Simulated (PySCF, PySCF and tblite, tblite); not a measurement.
# C₇H₉F₃O₂: telling isomers apart by computed NMR, part 3 of 4

PySCF and tblite. Atoms count from 0. Earlier steps stand in the parts before.

## 7. Shieldings, isomer B, conformer 2: PBE0/pcSseg-1

What the job is given:

```
{"job": {"xc": "PBE0", "basis": "pcSseg-1", "kind": "nmr", "pop": false}, "charge": 0, "multiplicity": 1}
C      3.092651    -0.967973     0.224428
O      1.735357    -0.573469     0.387656
C      1.243083     0.241588    -0.548934
O      1.881871     0.641689    -1.486866
C     -0.170567     0.656317    -0.273974
C     -0.397514     2.113149    -0.538995
C     -1.107442    -0.207952     0.132041
C     -0.961985    -1.682873     0.326490
C     -2.507522     0.300614     0.399519
F     -3.152639     0.668766    -0.725868
F     -2.532661     1.371632     1.211788
F     -3.287965    -0.618617     0.983392
H      3.188583    -1.652125    -0.621257
H      3.378173    -1.462068     1.149266
H      3.721036    -0.094359     0.041540
H      0.302276     2.439584    -1.305655
H     -0.206994     2.689357     0.366678
H     -1.410316     2.321165    -0.869315
H     -1.749233    -2.204135    -0.218013
H     -1.071360    -1.931816     1.381924
H      0.004247    -2.031531    -0.016315
```

Log:

```text
coarse grid: 18616 points
cycle   1  E = -720.9329838484  dE =  2.021e+00  |g| = 1.226e+00  |ddm| = 4.226e+00
cycle   2  E = -720.4423711650  dE =  4.906e-01  |g| = 2.082e+00  |ddm| = 2.311e+00
cycle   3  E = -721.1751120509  dE = -7.327e-01  |g| = 3.662e-01  |ddm| = 1.792e+00
cycle   4  E = -721.1996118477  dE = -2.450e-02  |g| = 1.049e-01  |ddm| = 3.325e-01
cycle   5  E = -721.2012409330  dE = -1.629e-03  |g| = 3.356e-02  |ddm| = 7.424e-02
cycle   6  E = -721.2014828194  dE = -2.419e-04  |g| = 6.635e-03  |ddm| = 3.432e-02
cycle   7  E = -721.2014907998  dE = -7.980e-06  |g| = 2.259e-03  |ddm| = 5.749e-03
final grid: 184032 points
cycle   8  E = -721.3147312272  dE = -6.176e-05  |g| = 1.455e-02  |ddm| = 4.991e-02
cycle   9  E = -721.3146774590  dE =  5.377e-05  |g| = 2.248e-02  |ddm| = 2.648e-02
cycle  10  E = -721.3147703380  dE = -9.288e-05  |g| = 2.729e-03  |ddm| = 1.727e-02
cycle  11  E = -721.3147716696  dE = -1.332e-06  |g| = 6.651e-04  |ddm| = 2.128e-03
cycle  12  E = -721.3147717385  dE = -6.894e-08  |g| = 2.340e-04  |ddm| = 5.625e-04
cycle  13  E = -721.3147717495  dE = -1.100e-08  |g| = 4.720e-05  |ddm| = 1.892e-04
cycle  14  E = -721.3147717499  dE = -3.993e-10  |g| = 2.231e-05  |ddm| = 5.449e-05
converged SCF energy = -721.3147717499

GIAO shielding tensors (ppm)
atom      isotropic    diamagn.    paramagn.     s11        s22        s33       span
  0 C      133.221     242.053    -108.832    103.257    117.503    178.904     75.647
  1 O      137.742     404.907    -267.165    -46.060    224.480    234.806    280.866
  2 C        9.830     254.642    -244.813    -89.778     46.974     72.293    162.072
  3 O     -111.314     403.520    -514.833   -391.924   -259.926    317.909    709.833
  4 C       42.280     260.227    -217.947    -58.866     46.522    139.185    198.051
  5 C      166.932     245.391     -78.460    153.107    163.651    184.038     30.931
  6 C       45.697     263.749    -218.052    -54.458     55.133    136.416    190.874
  7 C      167.257     247.071     -79.814    156.769    164.907    180.095     23.327
  8 C       53.013     244.915    -191.902     48.198     50.300     60.540     12.342
  9 F      247.295     474.574    -227.279    176.452    221.956    343.477    167.025
 10 F      243.800     475.620    -231.820    167.927    237.812    325.662    157.735
 11 F      254.825     471.344    -216.519    184.556    247.925    331.994    147.439
 12 H       27.841      28.244      -0.403     23.759     25.615     34.150     10.391
 13 H       27.856      28.138      -0.283     23.869     26.256     33.441      9.572
 14 H       27.364      27.886      -0.522     23.391     25.527     33.173      9.782
 15 H       29.029      29.652      -0.623     23.589     28.907     34.590     11.001
 16 H       29.717      28.913       0.803     26.061     27.451     35.638      9.577
 17 H       29.187      29.607      -0.420     23.809     30.554     33.197      9.388
 18 H       29.787      29.160       0.627     25.059     28.850     35.453     10.394
 19 H       29.566      29.909      -0.343     25.496     27.767     35.435      9.940
 20 H       29.183      32.556      -3.373     23.363     29.641     34.546     11.183
```

It took 32 s on 1 thread of AMD EPYC 9B45, shared host; peak memory 1.2 GiB.

Key values: HOMO -7.87 eV, LUMO -1.44 eV; dipole 2.96 D.

## 8. Boltzmann average, isomer B: properties at PBE0/pcSseg-1

What the job is given:

```
{"job": {"study": "conf", "smiles": "COC(=O)/C(C)=C(\\C)C(F)(F)F", "search": {"seed": 2095, "n_embed": 90, "ff_keep": 18, "window": 2.5, "nmax": 4, "temps": [250, 298.15, 350], "t_ref": 298.15, "order": 0.0005}, "level": {"nmr": {"xc": "PBE0", "basis": "pcSseg-1"}}, "kind": "conf"}, "charge": 0, "multiplicity": 1}
C      3.436353     0.251218    -0.336071
O      2.186777    -0.263477     0.099509
C      1.114876     0.485120    -0.181075
O      1.193415     1.539544    -0.761538
C     -0.134564    -0.162318     0.323590
C      0.095721    -1.193747     1.385147
C     -1.333986     0.157554    -0.186983
C     -1.627635     1.158355    -1.254483
C     -2.571417    -0.551383     0.326039
F     -2.810720    -0.311245     1.630215
F     -2.501462    -1.890286     0.197894
F     -3.684529    -0.183005    -0.319809
H      3.623984     1.226651     0.117455
H      3.443201     0.363612    -1.422183
H      4.186285    -0.469581    -0.021213
H      0.789513    -0.805698     2.127720
H      0.554023    -2.074994     0.937862
H     -0.817092    -1.494121     1.885964
H     -2.174987     0.684589    -2.069241
H     -0.714255     1.603364    -1.629619
H     -2.262421     1.946790    -0.849651
```

Log:

```text
conformer  sym    E(xTB)   E(DFT)   G(298.15 K)  weight  dipole/D
    1     C1      0.000    0.000    0.000   0.7991    2.729
    2     C1      0.864    1.016    0.818   0.2009    2.956

mean shielding (ppm) by class
class atoms           250 K   298.15 K      350 K
  0 C  0            132.798    132.819    132.838
  1 O  1            136.893    136.935    136.972
  2 C  2             11.521     11.437     11.363
  3 O  3           -102.747   -103.171   -103.547
  4 C  4             45.992     45.808     45.645
  5 C  5            166.301    166.332     166.36
  6 C  6              38.51     38.866     39.181
  7 C  7            169.382    169.277    169.183
  8 C  8             53.219     53.209       53.2
  9 F  9,10,11      246.887    246.974    247.051
 10 H  12,13,14       27.72     27.719     27.717
 11 H  15,16,17      29.431     29.425      29.42
 12 H  18,19,20      29.068      29.09      29.11
```

The search (ETKDG and KDG, MMFF94s, GFN2-xTB) embedded 90 structures, kept 3 distinct ones after the force field and 2 after xTB; 2 were carried on (window 2.5 kcal/mol at the search's own energies). Energies: PBE0/pcSseg-1 with D3(BJ).

The conformers at 298 K:

| no. | group | mirror pair | ΔE xTB | ΔE DFT | ΔG | weight (%) | μ (D) | C0–O1–C2–O3 (°) | O1–C2–C4–C5 (°) | A, B, C (GHz) |
| --- | --- | --- | --- | --- | --- | --- | --- | --- | --- | --- |
| 1 | C1 | yes | 0.00 | 0.00 | 0.00 | 79.9 | 2.73 | 0 | 20 | 1.95, 0.52, 0.45 |
| 2 | C1 | yes | 0.86 | 1.02 | 0.82 | 20.1 | 2.96 | 0 | 137 | 1.77, 0.55, 0.47 |

Energies in kcal/mol. ΔG holds xTB vibrations and rotation, symmetry numbers and mirror pairs.

Weights (%) by temperature:

| no. | 250 K | 298 K | 350 K |
| --- | --- | --- | --- |
| 1 | 84.1 | 79.9 | 76.2 |
| 2 | 15.9 | 20.1 | 23.8 |

Other ways of weighting, at the same temperature:

| scheme | 1 | 2 | mean μ (D) |
| --- | --- | --- | --- |
| DFT free energy | 80 | 20 | 2.77 |
| DFT energy, symmetry counted | 85 | 15 | 2.76 |
| DFT energy alone | 85 | 15 | 2.76 |
| xTB energy, symmetry counted | 81 | 19 | 2.77 |
| xTB free energy | 75 | 25 | 2.79 |
| lowest conformer only | 100 | 0 | 2.73 |
| equal weights | 50 | 50 | 2.84 |
| conformers found from three starts alone | 0 | 100 | 2.96 |

Shifts against references run at the same level (19F CFCl3 170.9, 1H TMS 31.72, 17O H2O 336.1, 13C TMS 186.9 ppm of shielding), by class of atoms, at 298 K:

| atoms | environment | no. 1 | no. 2 | average |
| --- | --- | --- | --- | --- |
| C2 | ester carbonyl carbon | 175.1 | 177.1 | 175.5 |
| C6 | β carbon of a C=C–C=O unit | 149.8 | 141.2 | 148.1 |
| C4 | α carbon of a C=C–C=O unit | 140.2 | 144.6 | 141.1 |
| C8 | CF3 carbon | 133.7 | 133.9 | 133.7 |
| C0 | methyl carbon bonded to O | 54.2 | 53.7 | 54.1 |
| C5 | allylic methyl carbon | 20.7 | 20.0 | 20.6 |
| C7 | allylic methyl carbon | 17.1 | 19.7 | 17.6 |
| H12, H13, H14 | hydrogen on a methyl carbon bonded to O | 3.99 | 4.03 | 4.00 |
| H18, H19, H20 | hydrogen on an allylic methyl carbon | 2.73 | 2.20 | 2.63 |
| H15, H16, H17 | hydrogen on an allylic methyl carbon | 2.26 | 2.41 | 2.29 |
| O3 | ester carbonyl oxygen | 437.2 | 447.4 | 439.2 |
| O1 | ester alkoxy oxygen | 199.3 | 198.3 | 199.1 |
| F9, F10, F11 | fluorine of a CF3 group | -75.6 | -77.7 | -76.0 |

## 9. Shieldings, isomer B, conformer 1: WP04/6-31G*

What the job is given:

```
{"job": {"xc": "WP04", "basis": "6-31G*", "kind": "nmr", "pop": false}, "charge": 0, "multiplicity": 1}
C      3.436353     0.251218    -0.336071
O      2.186777    -0.263477     0.099509
C      1.114876     0.485120    -0.181075
O      1.193415     1.539544    -0.761538
C     -0.134564    -0.162318     0.323590
C      0.095721    -1.193747     1.385147
C     -1.333986     0.157554    -0.186983
C     -1.627635     1.158355    -1.254483
C     -2.571417    -0.551383     0.326039
F     -2.810720    -0.311245     1.630215
F     -2.501462    -1.890286     0.197894
F     -3.684529    -0.183005    -0.319809
H      3.623984     1.226651     0.117455
H      3.443201     0.363612    -1.422183
H      4.186285    -0.469581    -0.021213
H      0.789513    -0.805698     2.127720
H      0.554023    -2.074994     0.937862
H     -0.817092    -1.494121     1.885964
H     -2.174987     0.684589    -2.069241
H     -0.714255     1.603364    -1.629619
H     -2.262421     1.946790    -0.849651
```

Log:

```text
coarse grid: 18616 points
cycle   1  E = -736.3038451296  dE =  1.940e+00  |g| = 1.736e+00  |ddm| = 4.601e+00
cycle   2  E = -734.8848972027  dE =  1.419e+00  |g| = 3.202e+00  |ddm| = 3.513e+00
cycle   3  E = -736.7418189739  dE = -1.857e+00  |g| = 6.751e-01  |ddm| = 2.839e+00
cycle   4  E = -736.8340754732  dE = -9.226e-02  |g| = 2.232e-01  |ddm| = 7.211e-01
cycle   5  E = -736.8411919210  dE = -7.116e-03  |g| = 1.003e-01  |ddm| = 2.227e-01
cycle   6  E = -736.8433013024  dE = -2.109e-03  |g| = 2.580e-02  |ddm| = 1.119e-01
cycle   7  E = -736.8434302451  dE = -1.289e-04  |g| = 1.154e-02  |ddm| = 3.071e-02
cycle   8  E = -736.8434635035  dE = -3.326e-05  |g| = 3.165e-03  |ddm| = 1.201e-02
cycle   9  E = -736.8434656155  dE = -2.112e-06  |g| = 7.623e-04  |ddm| = 2.955e-03
final grid: 184032 points
cycle  10  E = -736.7582436797  dE = -7.019e-05  |g| = 1.263e-02  |ddm| = 5.803e-02
cycle  11  E = -736.7582066772  dE =  3.700e-05  |g| = 1.879e-02  |ddm| = 2.498e-02
cycle  12  E = -736.7582775875  dE = -7.091e-05  |g| = 3.160e-03  |ddm| = 1.560e-02
cycle  13  E = -736.7582796219  dE = -2.034e-06  |g| = 7.011e-04  |ddm| = 2.842e-03
cycle  14  E = -736.7582797087  dE = -8.677e-08  |g| = 2.525e-04  |ddm| = 6.784e-04
cycle  15  E = -736.7582797194  dE = -1.070e-08  |g| = 9.729e-05  |ddm| = 2.520e-04
cycle  16  E = -736.7582797214  dE = -1.995e-09  |g| = 3.291e-05  |ddm| = 1.037e-04
cycle  17  E = -736.7582797216  dE = -2.437e-10  |g| = 1.065e-05  |ddm| = 3.552e-05
converged SCF energy = -736.7582797216

GIAO shielding tensors (ppm)
atom      isotropic    diamagn.    paramagn.     s11        s22        s33       span
  0 C      133.773     242.494    -108.721    107.289    118.991    175.040     67.751
  1 O      149.109     399.852    -250.743    -14.822    224.306    237.845    252.667
  2 C       29.638     255.683    -226.045    -52.797     59.964     81.748    134.544
  3 O      -54.328     404.390    -458.718   -296.395   -182.549    315.959    612.353
  4 C       56.535     256.436    -199.900    -29.068     54.044    144.631    173.699
  5 C      166.474     255.864     -89.391    160.383    162.267    176.771     16.388
  6 C       48.898     256.648    -207.750    -37.232     50.194    133.730    170.962
  7 C      169.282     255.208     -85.926    156.319    170.806    180.723     24.404
  8 C       59.013     249.004    -189.991     54.588     55.637     66.814     12.226
  9 F      265.789     477.724    -211.936    194.330    246.329    356.708    162.378
 10 F      264.472     478.915    -214.443    191.363    250.011    352.041    160.678
 11 F      277.351     470.788    -193.437    207.775    269.131    355.148    147.373
 12 H       28.735      27.855       0.880     25.380     26.728     34.097      8.716
 13 H       28.805      28.310       0.495     25.226     27.069     34.119      8.893
 14 H       29.134      27.890       1.244     25.532     27.967     33.904      8.372
 15 H       30.928      32.653      -1.725     26.637     30.773     35.374      8.738
 16 H       30.617      32.813      -2.195     26.926     29.656     35.270      8.345
 17 H       30.393      32.747      -2.354     25.078     31.424     34.676      9.598
 18 H       31.056      31.024       0.032     26.883     30.422     35.864      8.981
 19 H       28.866      33.445      -4.579     22.107     29.693     34.797     12.690
 20 H       30.906      30.633       0.273     27.052     29.740     35.925      8.873
```

Run time: 22 s. Hardware: 1 thread of AMD EPYC 9B45, shared host; peak memory 1 GiB.

Key values: HOMO -8.82 eV, LUMO -3.60 eV; dipole 2.65 D.

## 10. Single-point energy, isomer B, conformer 1: B97-D/def2-SVP

Changed since step 9:

```diff
@@ -1,2 +1,2 @@
-{"job": {"xc": "WP04", "basis": "6-31G*", "kind": "nmr", "pop": false}, "charge": 0, "multiplicity": 1}
+{"job": {"xc": "B97-D", "basis": "def2-SVP", "kind": "sp"}, "charge": 0, "multiplicity": 1}
 C      3.436353     0.251218    -0.336071
```

Log:

```text
coarse grid: 18616 points
cycle   1  E = -720.6773980209  dE =  1.695e+00  |g| = 1.404e+00  |ddm| = 5.060e+00
cycle   2  E = -718.4398122951  dE =  2.238e+00  |g| = 3.355e+00  |ddm| = 4.550e+00
cycle   3  E = -720.8143524601  dE = -2.375e+00  |g| = 9.744e-01  |ddm| = 3.970e+00
cycle   4  E = -721.0386612996  dE = -2.243e-01  |g| = 1.809e-01  |ddm| = 1.144e+00
cycle   5  E = -721.0375087878  dE =  1.153e-03  |g| = 1.907e-01  |ddm| = 3.499e-01
cycle   6  E = -721.0450835831  dE = -7.575e-03  |g| = 3.067e-02  |ddm| = 2.082e-01
cycle   7  E = -721.0452821650  dE = -1.986e-04  |g| = 1.040e-02  |ddm| = 4.194e-02
cycle   8  E = -721.0452983780  dE = -1.621e-05  |g| = 5.429e-03  |ddm| = 1.427e-02
cycle   9  E = -721.0453056387  dE = -7.261e-06  |g| = 1.632e-03  |ddm| = 7.357e-03
final grid: 184032 points
cycle  10  E = -721.1501891663  dE = -3.349e-05  |g| = 2.922e-02  |ddm| = 9.541e-02
cycle  11  E = -721.1498786553  dE =  3.105e-04  |g| = 5.133e-02  |ddm| = 7.219e-02
cycle  12  E = -721.1503208927  dE = -4.422e-04  |g| = 6.288e-03  |ddm| = 4.907e-02
cycle  13  E = -721.1503306334  dE = -9.741e-06  |g| = 1.429e-03  |ddm| = 7.924e-03
cycle  14  E = -721.1503311139  dE = -4.804e-07  |g| = 2.883e-04  |ddm| = 1.557e-03
cycle  15  E = -721.1503311258  dE = -1.192e-08  |g| = 1.832e-04  |ddm| = 4.613e-04
cycle  16  E = -721.1503311323  dE = -6.443e-09  |g| = 5.608e-05  |ddm| = 2.001e-04
cycle  17  E = -721.1503311329  dE = -6.382e-10  |g| = 1.990e-05  |ddm| = 6.803e-05
converged SCF energy = -721.1503311329
```

Run time: 28 s. Hardware: 1 thread of AMD EPYC 9B45, shared host; peak memory 0.63 GiB.

In short: HOMO -6.28 eV, LUMO -2.29 eV; dipole 2.53 D.

(Part 3 of 4 ends here.)
